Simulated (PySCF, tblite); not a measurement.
# SnHBr: diradical character, part 2 of 3

tblite 0.8.0 and PySCF 2.14.0. Atoms count from 0. The steps go on from the part before.

## Step 10: Diradical character: CASSCF and SC-NEVPT2/def2-TZVP (2,2), geometry of multiplicity 3

What the job is given:

```
{"job": {"kind": "cas", "basis": "def2-TZVP", "active": "natural", "max": 8, "orbitals": "low", "conv": 0.003}, "charge": 0, "high_spin_multiplicity": 3}
Sn    -0.299085     0.728322     0.000829
Br     1.971967    -0.351691    -0.052761
H     -1.650020    -0.381607     0.026825
```

Method: CASSCF and SC-NEVPT2/def2-TZVP spin states, gas phase.

The log of the run:

```text
start orbitals: natural orbitals of the high-spin HF determinant (converged)
active space: 2 electrons in 2 orbitals, 28 closed; orbitals optimised for multiplicities 1
macro   0  E = -2786.3827514993  dE =  0.000e+00  |g| = 3.145e-01
macro   1  E = -2786.3957744746  dE = -1.302e-02  |g| = 1.330e-01
macro   2  E = -2786.3983897421  dE = -2.615e-03  |g| = 6.008e-02
macro   3  E = -2786.3989107157  dE = -5.210e-04  |g| = 1.549e-02
macro   4  E = -2786.3989548752  dE = -4.416e-05  |g| = 5.319e-03
macro   5  E = -2786.3989623426  dE = -7.467e-06  |g| = 3.044e-03
macro   6  E = -2786.3989638195  dE = -1.477e-06  |g| = 1.094e-03
CASSCF converged, mean energy = -2786.3989638195
2S+1 = 3  root 0  E(CAS) = -2786.26118582  E(NEVPT2) = -2786.84661335  occupations 1.000 1.000
2S+1 = 1  root 0  E(CAS) = -2786.39896382  E(NEVPT2) = -2786.95552815  occupations 1.931 0.069
2S+1 = 1  root 1  E(CAS) = -2786.08342915  E(NEVPT2) = -2786.82123240  occupations 1.000 1.000
2S+1 = 1  root 2  E(CAS) = -2785.91135215  E(NEVPT2) = -2786.66839356  occupations 1.931 0.069
D(spin-spin) = -0.2661 cm-1, E/D = 0.002
```

Wall time 3 s (1 thread of Arm Neoverse V2, shared host); peak memory 0.33 GiB.

J and the spin gap of this run are not to be taken as properties: the orbitals were optimised for multiplicity 1 alone, so the other state lies too high.

## Step 11: Diradical character: CASSCF and SC-NEVPT2/def2-TZVP (2,2), geometry of multiplicity 3

What the job is given:

```
{"job": {"kind": "cas", "basis": "def2-TZVP", "active": "natural", "max": 8, "fc": false}, "charge": 0, "high_spin_multiplicity": 3}
Sn    -0.299085     0.728322     0.000829
Br     1.971967    -0.351691    -0.052761
H     -1.650020    -0.381607     0.026825
```

With the program's defaults for keys left out, this is: CASSCF and SC-NEVPT2/def2-TZVP spin states, gas phase.

The log of the run:

```text
start orbitals: natural orbitals of the high-spin HF determinant (converged)
active space: 2 electrons in 2 orbitals, 28 closed; orbitals optimised for multiplicities 3 1
macro   0  E = -2786.3644635913  dE =  0.000e+00  |g| = 1.589e-01
macro   1  E = -2786.3665969982  dE = -2.133e-03  |g| = 6.442e-02
macro   2  E = -2786.3670188163  dE = -4.218e-04  |g| = 1.657e-02
macro   3  E = -2786.3670943121  dE = -7.550e-05  |g| = 6.563e-03
macro   4  E = -2786.3671078679  dE = -1.356e-05  |g| = 2.677e-03
macro   5  E = -2786.3671093811  dE = -1.513e-06  |g| = 9.937e-04
macro   6  E = -2786.3671095676  dE = -1.865e-07  |g| = 4.128e-04
macro   7  E = -2786.3671095894  dE = -2.173e-08  |g| = 1.561e-04
CASSCF converged, mean energy = -2786.3671095894
2S+1 = 3  root 0  E(CAS) = -2786.34407204  E(NEVPT2) = -2787.03455880  occupations 1.000 1.000
2S+1 = 1  root 0  E(CAS) = -2786.39014714  E(NEVPT2) = -2787.09435455  occupations 1.925 0.075
2S+1 = 1  root 1  E(CAS) = -2786.24956808  E(NEVPT2) = -2787.00577712  occupations 1.000 1.000
2S+1 = 1  root 2  E(CAS) = -2786.14096267  E(NEVPT2) = -2786.88839632  occupations 1.925 0.075
D(spin-spin) = -0.1246 cm-1, E/D = 0.155
```

Wall time 3.6 s (1 thread of Arm Neoverse V2, shared host); peak memory 0.33 GiB.

Key values:

| quantity | value |
| --- | --- |
| low less high spin (NEVPT2) | -37.5 kcal/mol |
| diradical index y0 | 0.07 |

## Step 12: Diradical character: PBE/def2-TZVP, other SCF options, geometry of multiplicity 3

What the job is given:

```
{"job": {"kind": "bs", "xc": "PBE", "basis": "def2-TZVP", "rks": true, "grid": 1, "scf": {"conv": 0.01, "max_cycle": 62}}, "charge": 0, "high_spin_multiplicity": 3}
Sn    -0.299085     0.728322     0.000829
Br     1.971967    -0.351691    -0.052761
H     -1.650020    -0.381607     0.026825
```

Method: PBE/def2-TZVP high-spin, broken-symmetry and restricted single points, gas phase.

The log of the run:

```text
high-spin state, multiplicity 3
final grid: 17832 points
cycle   1  E = -2785.3381293798  dE = -3.428e+01  |g| = 2.490e+00  |ddm| = 2.148e+01
cycle   2  E = -2711.8451685062  dE =  7.349e+01  |g| = 7.634e+00  |ddm| = 1.229e+01
cycle   3  E = -2788.4508738481  dE = -7.661e+01  |g| = 5.812e-01  |ddm| = 1.067e+01
cycle   4  E = -2788.4998297019  dE = -4.896e-02  |g| = 5.133e-01  |ddm| = 1.463e+00
cycle   5  E = -2788.6322335391  dE = -1.324e-01  |g| = 1.391e-01  |ddm| = 7.667e-01
cycle   6  E = -2788.6378671723  dE = -5.634e-03  |g| = 7.599e-02  |ddm| = 2.449e-01
converged SCF energy = -2788.6378671723

broken-symmetry state, M_S = 0, start: spins of the second site flipped
final grid: 17832 points
cycle   1  E = -2788.6795364529  dE = -5.371e-02  |g| = 1.504e-01  |ddm| = 1.073e+00
cycle   2  E = -2788.6576389610  dE =  2.190e-02  |g| = 2.459e-01  |ddm| = 5.110e-01
cycle   3  E = -2788.6945051124  dE = -3.687e-02  |g| = 3.760e-02  |ddm| = 3.449e-01
cycle   4  E = -2788.6954616877  dE = -9.566e-04  |g| = 1.456e-02  |ddm| = 8.076e-02
converged SCF energy = -2788.6954616877

<S^2> high spin = 2.0025, broken symmetry = 0.0094
E(HS) - E(BS) = 12640.54 cm-1
J_noodleman = -12640.54 cm-1
J_unprojected = -6320.27 cm-1
J_yamaguchi = -6342.18 cm-1

restricted closed-shell singlet
final grid: 17832 points
cycle   1  E = -2788.6563058671  dE =  2.680e-02  |g| = 3.664e-01  |ddm| = 6.206e-01
cycle   2  E = -2788.5780253505  dE =  7.828e-02  |g| = 6.450e-01  |ddm| = 1.176e+00
cycle   3  E = -2788.6950790515  dE = -1.171e-01  |g| = 5.486e-02  |ddm| = 7.870e-01
cycle   4  E = -2788.6957669309  dE = -6.879e-04  |g| = 1.320e-02  |ddm| = 7.007e-02
converged SCF energy = -2788.6957669309
```

Wall time 5.4 s (1 thread of Arm Neoverse V2, shared host); peak memory 0.33 GiB.

Diagnosis: the input is at fault (SCF threshold too loose), so its values are no properties of the molecule.

## Step 13: Diradical character: CASSCF and SC-NEVPT2/def2-TZVP (2,2), geometry of multiplicity 1

What the job is given:

```
{"job": {"kind": "cas", "basis": "def2-TZVP", "active": "magnetic"}, "charge": 0, "high_spin_multiplicity": 3}
Sn    -0.339425     0.942975     0.019659
Br     1.776131    -0.463666    -0.110134
H     -1.413845    -0.484285     0.065367
```

Level: CASSCF and SC-NEVPT2/def2-TZVP spin states, gas phase.

The log of the run:

```text
start orbitals: natural orbitals of the high-spin HF determinant (converged)
active space: 2 electrons in 2 orbitals, 28 closed; orbitals optimised for multiplicities 3 1
macro   0  E = -2786.3647755090  dE =  0.000e+00  |g| = 1.491e-01
macro   1  E = -2786.3670722753  dE = -2.297e-03  |g| = 5.278e-02
macro   2  E = -2786.3675714222  dE = -4.991e-04  |g| = 1.894e-02
macro   3  E = -2786.3676940873  dE = -1.227e-04  |g| = 9.410e-03
macro   4  E = -2786.3677280255  dE = -3.394e-05  |g| = 3.555e-03
macro   5  E = -2786.3677310370  dE = -3.012e-06  |g| = 1.555e-03
macro   6  E = -2786.3677315940  dE = -5.570e-07  |g| = 6.056e-04
macro   7  E = -2786.3677316506  dE = -5.661e-08  |g| = 2.334e-04
CASSCF converged, mean energy = -2786.3677316506
2S+1 = 3  root 0  E(CAS) = -2786.33576016  E(NEVPT2) = -2786.89023877  occupations 1.000 1.000
2S+1 = 1  root 0  E(CAS) = -2786.39970314  E(NEVPT2) = -2786.96707428  occupations 1.942 0.058
2S+1 = 1  root 1  E(CAS) = -2786.24054770  E(NEVPT2) = -2786.85948704  occupations 1.000 1.000
2S+1 = 1  root 2  E(CAS) = -2786.11487726  E(NEVPT2) = -2786.72435380  occupations 1.942 0.058
D(spin-spin) = -0.1298 cm-1, E/D = 0.168
```

It took 3.3 s on 1 thread of Arm Neoverse V2, shared host; peak memory 0.33 GiB.

Key values:

| quantity | value |
| --- | --- |
| low less high spin (NEVPT2) | -48.2 kcal/mol |
| diradical index y0 | 0.06 |

## Step 14: Diradical character: CASSCF and SC-NEVPT2/def2-TZVP (4,4), geometry of multiplicity 1

What the job is given:

```
{"job": {"kind": "cas", "basis": "def2-TZVP", "active": "natural", "max": 6, "thr": 0.006, "orbitals": "high"}, "charge": 0, "high_spin_multiplicity": 3}
Sn    -0.339425     0.942975     0.019659
Br     1.776131    -0.463666    -0.110134
H     -1.413845    -0.484285     0.065367
```

Level: CASSCF and SC-NEVPT2/def2-TZVP spin states, gas phase.

The log of the run:

```text
start orbitals: natural orbitals of the high-spin HF determinant (converged)
active space: 4 electrons in 4 orbitals, 27 closed; orbitals optimised for multiplicities 3
macro   0  E = -2786.3531678829  dE =  0.000e+00  |g| = 4.829e-02
macro   1  E = -2786.3566502397  dE = -3.482e-03  |g| = 2.556e-02
macro   2  E = -2786.3575307905  dE = -8.806e-04  |g| = 2.415e-02
macro   3  E = -2786.3578214535  dE = -2.907e-04  |g| = 6.930e-03
macro   4  E = -2786.3578551303  dE = -3.368e-05  |g| = 2.625e-03
macro   5  E = -2786.3578622670  dE = -7.137e-06  |g| = 1.155e-03
macro   6  E = -2786.3578626219  dE = -3.549e-07  |g| = 6.010e-04
macro   7  E = -2786.3578627053  dE = -8.343e-08  |g| = 2.611e-04
CASSCF converged, mean energy = -2786.3578627053
2S+1 = 3  root 0  E(CAS) = -2786.35786271  E(NEVPT2) = -2786.89610385  occupations 1.962 1.003 1.000 0.035
2S+1 = 3  root 1  E(CAS) = -2786.18321213  E(NEVPT2) = -2786.76161532  occupations 1.844 1.048 1.000 0.108
2S+1 = 1  root 0  E(CAS) = -2786.41126543  E(NEVPT2) = -2786.96653283  occupations 1.973 1.942 0.051 0.034
2S+1 = 1  root 1  E(CAS) = -2786.29908337  E(NEVPT2) = -2786.86883132  occupations 1.959 1.000 1.000 0.041
2S+1 = 1  root 2  E(CAS) = -2786.16190445  E(NEVPT2) = -2786.73371348  occupations 1.970 1.887 0.136 0.007
D(spin-spin) = 0.1029 cm-1, E/D = 0.330
```

Wall time 1.8 s (1 thread of Arm Neoverse V2, shared host); peak memory 0.33 GiB.

J and the spin gap of this run are not to be taken as properties: the orbitals were optimised for multiplicity 3 alone, so the other state lies too high.

## Step 15: Diradical character: HF/def2-TZVP, geometry of multiplicity 1

What the job is given:

```
{"job": {"kind": "bs", "xc": "HF", "basis": "def2-TZVP", "rks": true, "grid": 1}, "charge": 0, "high_spin_multiplicity": 3}
Sn    -0.339425     0.942975     0.019659
Br     1.776131    -0.463666    -0.110134
H     -1.413845    -0.484285     0.065367
```

With the program's defaults for keys left out, this is: HF/def2-TZVP high-spin, broken-symmetry and restricted single points, gas phase.

The log of the run:

```text
high-spin state, multiplicity 3
final grid: 32496 points
cycle   1  E = -2785.5203161953  dE = -3.776e+01  |g| = 1.567e+00  |ddm| = 2.189e+01
cycle   2  E = -2786.0335456523  dE = -5.132e-01  |g| = 9.383e-01  |ddm| = 3.503e+00
cycle   3  E = -2786.3236135917  dE = -2.901e-01  |g| = 1.011e-01  |ddm| = 1.066e+00
cycle   4  E = -2786.3339530955  dE = -1.034e-02  |g| = 4.703e-02  |ddm| = 1.891e-01
cycle   5  E = -2786.3378138385  dE = -3.861e-03  |g| = 2.773e-02  |ddm| = 9.436e-02
cycle   6  E = -2786.3413440898  dE = -3.530e-03  |g| = 1.321e-02  |ddm| = 1.352e-01
cycle   7  E = -2786.3422263176  dE = -8.822e-04  |g| = 5.934e-03  |ddm| = 7.077e-02
cycle   8  E = -2786.3423715385  dE = -1.452e-04  |g| = 2.733e-03  |ddm| = 3.037e-02
cycle   9  E = -2786.3423948232  dE = -2.328e-05  |g| = 1.296e-03  |ddm| = 1.015e-02
cycle  10  E = -2786.3424019144  dE = -7.091e-06  |g| = 4.996e-04  |ddm| = 7.218e-03
cycle  11  E = -2786.3424030068  dE = -1.092e-06  |g| = 2.261e-04  |ddm| = 3.036e-03
cycle  12  E = -2786.3424031874  dE = -1.806e-07  |g| = 1.262e-04  |ddm| = 1.128e-03
cycle  13  E = -2786.3424032513  dE = -6.390e-08  |g| = 7.255e-05  |ddm| = 7.008e-04
cycle  14  E = -2786.3424032719  dE = -2.054e-08  |g| = 4.213e-05  |ddm| = 3.522e-04
cycle  15  E = -2786.3424032811  dE = -9.222e-09  |g| = 2.343e-05  |ddm| = 2.642e-04
converged SCF energy = -2786.3424032811

broken-symmetry state, M_S = 0, start: spins of the second site flipped
final grid: 17832 points
cycle   1  E = -2786.3636125157  dE = -4.436e-02  |g| = 6.505e-02  |ddm| = 3.387e-01
cycle   2  E = -2786.3778242087  dE = -1.421e-02  |g| = 3.862e-02  |ddm| = 1.865e-01
cycle   3  E = -2786.3868265040  dE = -9.002e-03  |g| = 2.309e-02  |ddm| = 2.133e-01
cycle   4  E = -2786.3895088687  dE = -2.682e-03  |g| = 1.572e-02  |ddm| = 1.144e-01
cycle   5  E = -2786.3919516851  dE = -2.443e-03  |g| = 7.338e-03  |ddm| = 1.894e-01
cycle   6  E = -2786.3925655044  dE = -6.138e-04  |g| = 4.698e-03  |ddm| = 9.836e-02
cycle   7  E = -2786.3928775849  dE = -3.121e-04  |g| = 2.938e-03  |ddm| = 8.505e-02
cycle   8  E = -2786.3930561106  dE = -1.785e-04  |g| = 1.383e-03  |ddm| = 8.769e-02
cycle   9  E = -2786.3931232623  dE = -6.715e-05  |g| = 8.632e-04  |ddm| = 6.329e-02
cycle  10  E = -2786.3931457687  dE = -2.251e-05  |g| = 6.094e-04  |ddm| = 3.733e-02
cycle  11  E = -2786.3931539663  dE = -8.198e-06  |g| = 3.941e-04  |ddm| = 2.080e-02
cycle  12  E = -2786.3931600574  dE = -6.091e-06  |g| = 1.721e-04  |ddm| = 2.435e-02
cycle  13  E = -2786.3931616039  dE = -1.547e-06  |g| = 1.002e-04  |ddm| = 1.066e-02
cycle  14  E = -2786.3931624058  dE = -8.019e-07  |g| = 6.085e-05  |ddm| = 9.780e-03
cycle  15  E = -2786.3931626445  dE = -2.387e-07  |g| = 1.658e-05  |ddm| = 8.639e-03
cycle  16  E = -2786.3931626441  dE =  4.397e-10  |g| = 1.078e-05  |ddm| = 1.032e-03
converged SCF energy = -2786.3931626441

<S^2> high spin = 2.0223, broken symmetry = 0.0000
E(HS) - E(BS) = 11140.39 cm-1
J_noodleman = -11140.39 cm-1
J_unprojected = -5570.20 cm-1
J_yamaguchi = -5508.78 cm-1

restricted closed-shell singlet
final grid: 17832 points
cycle   1  E = -2786.3923351296  dE = -6.238e-03  |g| = 4.886e-02  |ddm| = 2.436e-01
cycle   2  E = -2786.3930003994  dE = -6.653e-04  |g| = 2.003e-02  |ddm| = 7.538e-02
cycle   3  E = -2786.3931170003  dE = -1.166e-04  |g| = 5.659e-03  |ddm| = 2.078e-02
cycle   4  E = -2786.3931598625  dE = -4.286e-05  |g| = 1.407e-03  |ddm| = 2.058e-02
cycle   5  E = -2786.3931622203  dE = -2.358e-06  |g| = 6.005e-04  |ddm| = 3.564e-03
cycle   6  E = -2786.3931626195  dE = -3.992e-07  |g| = 1.389e-04  |ddm| = 1.766e-03
cycle   7  E = -2786.3931626424  dE = -2.294e-08  |g| = 4.952e-05  |ddm| = 4.613e-04
cycle   8  E = -2786.3931626453  dE = -2.887e-09  |g| = 1.383e-05  |ddm| = 1.880e-04
converged SCF energy = -2786.3931626453
```

Wall time 2.5 s (1 thread of Arm Neoverse V2, shared host); peak memory 0.33 GiB.

The broken-symmetry state collapsed to a closed shell, so its J has no meaning.

In short:

| quantity | value |
| --- | --- |
| closed shell less high spin | -31.9 kcal/mol |

## Step 16: Diradical character: PBE/def2-TZVP, geometry of multiplicity 1

What the job is given:

```
{"job": {"kind": "bs", "xc": "PBE", "basis": "def2-TZVP", "rks": true, "grid": 1}, "charge": 0, "high_spin_multiplicity": 3}
Sn    -0.339425     0.942975     0.019659
Br     1.776131    -0.463666    -0.110134
H     -1.413845    -0.484285     0.065367
```

With the program's defaults for keys left out, this is: PBE/def2-TZVP high-spin, broken-symmetry and restricted single points, gas phase.

The log of the run:

```text
high-spin state, multiplicity 3
final grid: 17832 points
cycle   1  E = -2788.6132035581  dE = -1.591e-02  |g| = 2.167e-01  |ddm| = 9.698e-01
cycle   2  E = -2788.5443535561  dE =  6.885e-02  |g| = 3.935e-01  |ddm| = 8.375e-01
cycle   3  E = -2788.6358619855  dE = -9.151e-02  |g| = 3.820e-02  |ddm| = 5.861e-01
cycle   4  E = -2788.6363518712  dE = -4.899e-04  |g| = 1.698e-02  |ddm| = 6.637e-02
cycle   5  E = -2788.6365257979  dE = -1.739e-04  |g| = 8.258e-03  |ddm| = 3.702e-02
cycle   6  E = -2788.6365781312  dE = -5.233e-05  |g| = 1.379e-03  |ddm| = 1.340e-02
cycle   7  E = -2788.6365788759  dE = -7.447e-07  |g| = 6.148e-04  |ddm| = 3.796e-03
cycle   8  E = -2788.6365792186  dE = -3.427e-07  |g| = 1.272e-04  |ddm| = 1.381e-03
cycle   9  E = -2788.6365792308  dE = -1.211e-08  |g| = 4.496e-05  |ddm| = 3.015e-04
cycle  10  E = -2788.6365792328  dE = -2.041e-09  |g| = 1.096e-05  |ddm| = 8.719e-05
converged SCF energy = -2788.6365792328

broken-symmetry state, M_S = 0, start: spins of the second site flipped
final grid: 17832 points
cycle   1  E = -2788.6955795310  dE = -7.134e-02  |g| = 1.024e-01  |ddm| = 1.029e+00
cycle   2  E = -2788.6908391777  dE =  4.740e-03  |g| = 1.370e-01  |ddm| = 3.375e-01
cycle   3  E = -2788.7030778035  dE = -1.224e-02  |g| = 5.605e-02  |ddm| = 2.402e-01
cycle   4  E = -2788.7050704675  dE = -1.993e-03  |g| = 1.207e-02  |ddm| = 8.118e-02
cycle   5  E = -2788.7052189272  dE = -1.485e-04  |g| = 7.072e-03  |ddm| = 3.295e-02
cycle   6  E = -2788.7052796344  dE = -6.071e-05  |g| = 1.600e-03  |ddm| = 2.219e-02
cycle   7  E = -2788.7052920381  dE = -1.240e-05  |g| = 7.385e-04  |ddm| = 1.668e-02
cycle   8  E = -2788.7052925040  dE = -4.659e-07  |g| = 1.646e-04  |ddm| = 2.334e-03
cycle   9  E = -2788.7052925303  dE = -2.633e-08  |g| = 5.598e-05  |ddm| = 6.390e-04
cycle  10  E = -2788.7052925320  dE = -1.658e-09  |g| = 1.546e-05  |ddm| = 8.734e-05
converged SCF energy = -2788.7052925320

<S^2> high spin = 2.0039, broken symmetry = 0.0000
E(HS) - E(BS) = 15080.83 cm-1
J_noodleman = -15080.83 cm-1
J_unprojected = -7540.41 cm-1
J_yamaguchi = -7525.90 cm-1

restricted closed-shell singlet
final grid: 17832 points
cycle   1  E = -2788.6851679146  dE =  9.966e-03  |g| = 2.318e-01  |ddm| = 5.198e-01
cycle   2  E = -2788.6441132854  dE =  4.105e-02  |g| = 4.362e-01  |ddm| = 8.941e-01
cycle   3  E = -2788.7047984580  dE = -6.069e-02  |g| = 3.519e-02  |ddm| = 5.659e-01
cycle   4  E = -2788.7052522050  dE = -4.537e-04  |g| = 1.216e-02  |ddm| = 7.115e-02
cycle   5  E = -2788.7052860118  dE = -3.381e-05  |g| = 4.785e-03  |ddm| = 2.077e-02
cycle   6  E = -2788.7052924688  dE = -6.457e-06  |g| = 4.860e-04  |ddm| = 6.008e-03
cycle   7  E = -2788.7052925229  dE = -5.418e-08  |g| = 1.857e-04  |ddm| = 8.096e-04
cycle   8  E = -2788.7052925318  dE = -8.845e-09  |g| = 3.236e-05  |ddm| = 2.390e-04
converged SCF energy = -2788.7052925318
```

Wall time 9.3 s (1 thread of Arm Neoverse V2, shared host); peak memory 0.36 GiB.

The broken-symmetry state collapsed to a closed shell, so its J has no meaning.

In short:

| quantity | value |
| --- | --- |
| closed shell less high spin | -43.1 kcal/mol |

## Step 17: Diradical character: r2SCAN/def2-TZVP, geometry of multiplicity 1

What the job is given:

```
{"job": {"kind": "bs", "xc": "r2SCAN", "basis": "def2-TZVP", "rks": true, "grid": 2}, "charge": 0, "high_spin_multiplicity": 3}
Sn    -0.339425     0.942975     0.019659
Br     1.776131    -0.463666    -0.110134
H     -1.413845    -0.484285     0.065367
```

With the program's defaults for keys left out, this is: r2SCAN/def2-TZVP high-spin, broken-symmetry and restricted single points, gas phase.

The log of the run:

```text
high-spin state, multiplicity 3
final grid: 32496 points
cycle   1  E = -2789.0874979928  dE = -2.109e-02  |g| = 1.239e-01  |ddm| = 7.450e-01
cycle   2  E = -2789.0741064813  dE =  1.339e-02  |g| = 1.915e-01  |ddm| = 4.005e-01
cycle   3  E = -2789.0931249368  dE = -1.902e-02  |g| = 3.073e-02  |ddm| = 2.978e-01
cycle   4  E = -2789.0937251131  dE = -6.002e-04  |g| = 8.288e-03  |ddm| = 5.175e-02
cycle   5  E = -2789.0937817335  dE = -5.662e-05  |g| = 2.496e-03  |ddm| = 1.508e-02
cycle   6  E = -2789.0937855441  dE = -3.811e-06  |g| = 1.207e-03  |ddm| = 6.498e-03
cycle   7  E = -2789.0937868919  dE = -1.348e-06  |g| = 2.414e-04  |ddm| = 2.761e-03
cycle   8  E = -2789.0937869702  dE = -7.828e-08  |g| = 1.778e-04  |ddm| = 9.398e-04
cycle   9  E = -2789.0937869966  dE = -2.647e-08  |g| = 4.491e-05  |ddm| = 3.839e-04
cycle  10  E = -2789.0937869993  dE = -2.668e-09  |g| = 2.339e-05  |ddm| = 1.347e-04
converged SCF energy = -2789.0937869993

broken-symmetry state, M_S = 0, start: spins of the second site flipped
final grid: 32496 points
cycle   1  E = -2789.1485757228  dE = -7.071e-02  |g| = 9.363e-02  |ddm| = 9.510e-01
cycle   2  E = -2789.1511837526  dE = -2.608e-03  |g| = 8.502e-02  |ddm| = 2.654e-01
cycle   3  E = -2789.1556553013  dE = -4.472e-03  |g| = 4.443e-02  |ddm| = 1.696e-01
cycle   4  E = -2789.1570723535  dE = -1.417e-03  |g| = 1.118e-02  |ddm| = 7.036e-02
cycle   5  E = -2789.1574531943  dE = -3.808e-04  |g| = 8.669e-03  |ddm| = 5.702e-02
cycle   6  E = -2789.1576829975  dE = -2.298e-04  |g| = 3.462e-03  |ddm| = 4.905e-02
cycle   7  E = -2789.1577968127  dE = -1.138e-04  |g| = 1.340e-03  |ddm| = 5.906e-02
cycle   8  E = -2789.1578020736  dE = -5.261e-06  |g| = 5.276e-04  |ddm| = 1.160e-02
cycle   9  E = -2789.1578025463  dE = -4.727e-07  |g| = 9.709e-05  |ddm| = 4.350e-03
cycle  10  E = -2789.1578025533  dE = -7.000e-09  |g| = 6.073e-05  |ddm| = 3.578e-04
converged SCF energy = -2789.1578025533

<S^2> high spin = 2.0097, broken symmetry = 0.0000
E(HS) - E(BS) = 14049.79 cm-1
J_noodleman = -14049.79 cm-1
J_unprojected = -7024.90 cm-1
J_yamaguchi = -6991.16 cm-1

restricted closed-shell singlet
final grid: 32496 points
cycle   1  E = -2789.1494141333  dE = -2.537e-04  |g| = 1.555e-01  |ddm| = 4.227e-01
cycle   2  E = -2789.1371337998  dE =  1.228e-02  |g| = 2.609e-01  |ddm| = 5.370e-01
cycle   3  E = -2789.1576460917  dE = -2.051e-02  |g| = 2.246e-02  |ddm| = 3.292e-01
cycle   4  E = -2789.1577841524  dE = -1.381e-04  |g| = 8.481e-03  |ddm| = 4.001e-02
cycle   5  E = -2789.1578022911  dE = -1.814e-05  |g| = 1.073e-03  |ddm| = 1.107e-02
cycle   6  E = -2789.1578025321  dE = -2.410e-07  |g| = 2.655e-04  |ddm| = 1.229e-03
cycle   7  E = -2789.1578025546  dE = -2.251e-08  |g| = 6.657e-05  |ddm| = 4.185e-04
cycle   8  E = -2789.1578025556  dE = -1.015e-09  |g| = 1.746e-05  |ddm| = 7.652e-05
converged SCF energy = -2789.1578025556
```

Run time: 16 s. Hardware: 1 thread of Arm Neoverse V2, shared host; peak memory 0.36 GiB.

The broken-symmetry state collapsed to a closed shell, so its J has no meaning.

In short:

| quantity | value |
| --- | --- |
| closed shell less high spin | -40.2 kcal/mol |

(Part 2 of 3 ends here.)
